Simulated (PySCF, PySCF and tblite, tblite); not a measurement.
**C6H8NO+: a path driven as rotation about a bond, and NMR exchange**

How fast is rotation about a bond in C6H8NO+ (`C=C(C#[N+]C)C(C)=O`), and when do the exchanging lines merge?

Computed with tblite 0.8.0 (tight binding) and PySCF 2.14.0 (DFT, with response routines of our own); each step states its level. Atoms count from 0 throughout.

## 1. The molecule as given

16 atoms, charge 1, multiplicity 1; geometry from: force field or distance geometry start.

Bonds of the start (Å): C0–C1 1.33, C0–H8 1.09, C0–H9 1.08, C1–C2 1.43, C1–C5 1.51, C2–N3 1.46, C4–H10 1.09, C4–H11 1.10, C4–H12 1.09, C5–C6 1.50, C5–O7 1.23, C6–H13 1.09, C6–H14 1.09, C6–H15 1.08, N3–C4 1.42.

## 2. GFN2-xTB relaxation, start minimum

Job settings and geometry (Å):

```
{"job": {"xc": "GFN2-xTB", "basis": "xTB", "kind": "relax"}, "charge": 1, "multiplicity": 1}
C     -1.295000     1.375700     0.046300
C     -0.583300     0.255800     0.107400
C      0.784800     0.276600    -0.325100
N      2.161600     0.338700    -0.799100
C      3.512400     0.360300    -1.228300
C     -1.149500    -1.038500     0.645800
C     -2.576300    -1.068600     1.116900
O     -0.445700    -2.050700     0.703600
H     -2.332600     1.440600     0.365000
H     -0.870500     2.294000    -0.337400
H      4.090700     1.034700    -0.603200
H      3.547900     0.712400    -2.267100
H      3.935900    -0.640500    -1.171400
H     -2.711900    -0.381700     1.953600
H     -2.820800    -2.071800     1.472900
H     -3.255400    -0.828100     0.308700
```

On the command line:

```bash
OMP_NUM_THREADS=1 python ens_run.py task.json out
```

One launch serves the whole session.

Standard output:

```text
step      E/eV     max force
  0    -633.53215   12.227
  1    -635.54617    9.076
  2    -635.86055    5.297
  3    -636.16025    1.569
  4    -636.33302    2.162
  5    -636.44507    2.724
  6    -636.56652    1.408
  7    -636.64175    0.910
  8    -636.74048    0.562
  9    -636.77668    0.538
 10    -636.80264    0.392
 11    -636.81769    0.317
 12    -636.83518    0.340
 13    -636.84889    0.298
 14    -636.85895    0.275
 15    -636.86585    0.273
 16    -636.87262    0.218
 17    -636.87837    0.157
 18    -636.88214    0.126
 19    -636.88465    0.110
 20    -636.88640    0.108
 21    -636.88740    0.075
 22    -636.88801    0.081
 23    -636.88859    0.077
 24    -636.88933    0.097
 25    -636.89027    0.096
 26    -636.89147    0.117
 27    -636.89308    0.130
 28    -636.89517    0.133
 29    -636.89746    0.135
 30    -636.89966    0.105
 31    -636.90186    0.121
 32    -636.90441    0.122
 33    -636.90745    0.133
 34    -636.91015    0.114
 35    -636.91169    0.086
 36    -636.91259    0.081
 37    -636.91348    0.071
 38    -636.91453    0.080
 39    -636.91561    0.087
 40    -636.91671    0.108
 41    -636.91806    0.112
 42    -636.91988    0.111
 43    -636.92186    0.141
 44    -636.92342    0.153
 45    -636.92468    0.103
 46    -636.92582    0.102
 47    -636.92676    0.086
 48    -636.92723    0.038
 49    -636.92738    0.031
 50    -636.92745    0.031
 51    -636.92756    0.033
 52    -636.92774    0.042
 53    -636.92795    0.043
 54    -636.92811    0.026
 55    -636.92821    0.024
 56    -636.92830    0.023
 57    -636.92837    0.021
 58    -636.92840    0.009
 59    -636.92841    0.002
```

The energy fell by 3.396 eV, and the atoms moved 0.34 Å (root mean square).

## 3. Relaxed scan, rotation

Job settings and geometry (Å):

```
{"job": {"xc": "GFN2-xTB", "basis": "xTB", "coordinate": [["t", [0, 1, 5, 6], 0.25], ["t", [0, 1, 5, 7], 0.25], ["t", [2, 1, 5, 6], 0.25], ["t", [2, 1, 5, 7], 0.25]], "kind": "drive"}, "charge": 1, "multiplicity": 1}
C     -1.360454     1.528550     0.025998
C     -0.532975     0.475317     0.043449
C      0.783963     0.536122    -0.397785
N      1.880634     0.342743    -0.699988
C      3.185704     0.160482    -1.074253
C     -0.891613    -0.946899     0.542316
C     -2.285393    -1.102643     1.036597
O     -0.061161    -1.807227     0.504403
H     -2.376773     1.452581     0.373918
H     -1.045559     2.494896    -0.336122
H      3.839408     0.774503    -0.449617
H      3.314528     0.441484    -2.122508
H      3.442239    -0.894272    -0.943882
H     -2.473154    -0.436602     1.876788
H     -2.425230    -2.131542     1.361010
H     -3.001763    -0.878548     0.248265
```

Standard output:

```text
point  coordinate     E/eV
  0    104.800     -636.92492
  1    119.800     -636.91461
  2    134.700     -636.89427
  3    149.600     -636.86383
  4    164.600     -636.83163
  5    179.700     -636.80653
  6    194.800     -636.78902
  7    209.900     -636.79023
  8    224.900     -636.79648
  9    240.000     -636.80923
 10    255.000     -636.84047
 11    269.900     -636.84657
```

The highest point is number 6, 3.1 kcal/mol above the first.

## 4. Nudged elastic band, leg 1

Changed since step 3:

```diff
@@ -1,2 +1,2 @@
-{"job": {"xc": "GFN2-xTB", "basis": "xTB", "coordinate": [["t", [0, 1, 5, 6], 0.25], ["t", [0, 1, 5, 7], 0.25], ["t", [2, 1, 5, 6], 0.25], ["t", [2, 1, 5, 7], 0.25]], "kind": "drive"}, "charge": 1, "multiplicity": 1}
+{"job": {"xc": "GFN2-xTB", "basis": "xTB", "kind": "neb"}, "charge": 1, "multiplicity": 1}
 C     -1.360454     1.528550     0.025998
```

Standard output:

```text
image   E - E0 / eV
  0       0.0000
  1       0.0218
  2       0.0831
  3       0.1278
  4       0.1368
  5       0.1164
  6       0.0812
```

The highest point is number 4, 3.2 kcal/mol above the first.

## 5. Saddle search, leg 1

Job settings and geometry (Å):

```
{"job": {"xc": "GFN2-xTB", "basis": "xTB", "kind": "saddle"}, "charge": 1, "multiplicity": 1}
C     -1.086550     2.025424     0.582049
C     -0.574502     0.791795     0.462940
C      0.552989     0.495125    -0.269110
N      1.537974     0.165792    -0.781230
C      2.725076    -0.158908    -1.391561
C     -1.252631    -0.367425     1.250742
C     -1.637711    -1.540116     0.418780
O     -1.465026    -0.209612     2.409098
H     -1.921026     2.190475     1.245988
H     -0.709797     2.872792     0.032010
H      3.533519     0.424405    -0.942704
H      2.667921     0.067815    -2.459146
H      2.927670    -1.223497    -1.255137
H     -2.727292    -1.565852     0.355034
H     -1.343530    -2.457480     0.927933
H     -1.227086    -1.510733    -0.585686
```

Standard output:

```text
step      E/eV     max force
  0    -636.79160   0.0291
  1    -636.79439   0.0922
  2    -636.79305   0.0166
  3    -636.79442   0.0610
  4    -636.79354   0.0266
  5    -636.79402   0.0222
  6    -636.79464   0.0177
  7    -636.79522   0.0562
  8    -636.79490   0.0149
  9    -636.79522   0.0214
 10    -636.79545   0.0232
 11    -636.79564   0.0193
 12    -636.79589   0.0362
 13    -636.79610   0.0372
 14    -636.79637   0.0684
 15    -636.79630   0.1005
 16    -636.79689   0.0512
 17    -636.79750   0.0447
 18    -636.79754   0.1029
 19    -636.79738   0.0321
 20    -636.79747   0.0568
 21    -636.79772   0.0325
 22    -636.79781   0.0713
 23    -636.79783   0.0175
 24    -636.79795   0.0241
 25    -636.79807   0.0301
 26    -636.79820   0.0252
 27    -636.79834   0.0432
 28    -636.79837   0.0567
 29    -636.79835   0.0851
 30    -636.79858   0.0132
 31    -636.79860   0.0450
 32    -636.79863   0.0120
 33    -636.79866   0.0184
 34    -636.79872   0.0160
 35    -636.79863   0.0514
 36    -636.79873   0.0047
 37    -636.79874   0.0180
 38    -636.79874   0.0020
lowest wavenumbers (cm-1): -37.6 27.7 62.7 83.4 134.4 203.9
```

Point group C1; 1 imaginary mode, 38i cm⁻¹, carried by O7, C6, C0. Steps downhill from it reached both ends.

## 6. Shieldings, start: CAM-B3LYP/pcSseg-1

Job settings and geometry (Å):

```
{"job": {"kind": "nmr", "xc": "CAM-B3LYP", "basis": "pcSseg-1", "pop": false}, "charge": 1, "multiplicity": 1}
C     -1.360454     1.528550     0.025998
C     -0.532975     0.475317     0.043449
C      0.783963     0.536122    -0.397785
N      1.880634     0.342743    -0.699988
C      3.185704     0.160482    -1.074253
C     -0.891613    -0.946899     0.542316
C     -2.285393    -1.102643     1.036597
O     -0.061161    -1.807227     0.504403
H     -2.376773     1.452581     0.373918
H     -1.045559     2.494896    -0.336122
H      3.839408     0.774503    -0.449617
H      3.314528     0.441484    -2.122508
H      3.442239    -0.894272    -0.943882
H     -2.473154    -0.436602     1.876788
H     -2.425230    -2.131542     1.361010
H     -3.001763    -0.878548     0.248265
```

Standard output:

```text
coarse grid: 13624 points
cycle   1  E = -362.6457305579  dE =  1.843e+00  |g| = 8.849e-01  |ddm| = 3.665e+00
cycle   2  E = -362.3570083373  dE =  2.887e-01  |g| = 1.574e+00  |ddm| = 2.798e+00
cycle   3  E = -362.8126217022  dE = -4.556e-01  |g| = 1.191e-01  |ddm| = 1.921e+00
cycle   4  E = -362.8146530100  dE = -2.031e-03  |g| = 8.360e-02  |ddm| = 1.391e-01
cycle   5  E = -362.8160052116  dE = -1.352e-03  |g| = 3.041e-02  |ddm| = 6.444e-02
cycle   6  E = -362.8161859180  dE = -1.807e-04  |g| = 6.306e-03  |ddm| = 2.352e-02
cycle   7  E = -362.8161957447  dE = -9.827e-06  |g| = 2.989e-03  |ddm| = 9.558e-03
final grid: 132424 points
cycle   8  E = -362.8929513936  dE = -3.113e-05  |g| = 7.028e-03  |ddm| = 2.318e-02
cycle   9  E = -362.8929436536  dE =  7.740e-06  |g| = 9.667e-03  |ddm| = 1.170e-02
cycle  10  E = -362.8929617943  dE = -1.814e-05  |g| = 1.258e-03  |ddm| = 8.280e-03
cycle  11  E = -362.8929620848  dE = -2.905e-07  |g| = 2.309e-04  |ddm| = 9.749e-04
cycle  12  E = -362.8929620955  dE = -1.074e-08  |g| = 1.181e-04  |ddm| = 3.527e-04
cycle  13  E = -362.8929620997  dE = -4.181e-09  |g| = 2.463e-05  |ddm| = 1.568e-04
cycle  14  E = -362.8929620999  dE = -2.476e-10  |g| = 9.963e-06  |ddm| = 4.589e-05
converged SCF energy = -362.8929620999

GIAO shielding tensors (ppm)
atom      isotropic    diamagn.    paramagn.     s11        s22        s33       span
  0 C        9.731     251.029    -241.298   -131.266    -11.962    172.422    303.687
  1 C       60.556     268.745    -208.189    -38.864     96.370    124.163    163.028
  2 C       70.088     271.100    -201.012    -31.659    -19.552    261.475    293.134
  3 N       67.847     337.043    -269.197    -49.887     14.169    239.258    289.144
  4 C      160.271     248.019     -87.749    142.533    143.916    194.363     51.830
  5 C      -11.810     243.586    -255.396   -122.529      3.984     83.114    205.643
  6 C      157.341     253.569     -96.227    132.699    150.193    189.132     56.433
  7 O     -322.227     405.046    -727.273   -876.393   -424.385    334.096   1210.489
  8 H       23.463      30.044      -6.581     19.560     23.299     27.530      7.970
  9 H       23.596      28.988      -5.393     18.927     23.612     28.247      9.320
 10 H       27.528      26.304       1.224     23.002     25.651     33.930     10.928
 11 H       27.539      26.175       1.364     22.977     25.681     33.960     10.983
 12 H       27.249      28.007      -0.758     22.333     25.839     33.575     11.242
 13 H       29.030      29.406      -0.376     25.747     28.307     33.035      7.288
 14 H       28.605      26.792       1.813     24.723     26.883     34.210      9.487
 15 H       29.025      29.390      -0.365     25.742     28.292     33.040      7.298
```

Run time: 50 s. Hardware: 1 thread of Arm Neoverse N1, shared host; peak memory 0.92 GiB.

This run: HOMO -13.57 eV, LUMO -6.23 eV.

(Continued in part 2 of 2.)
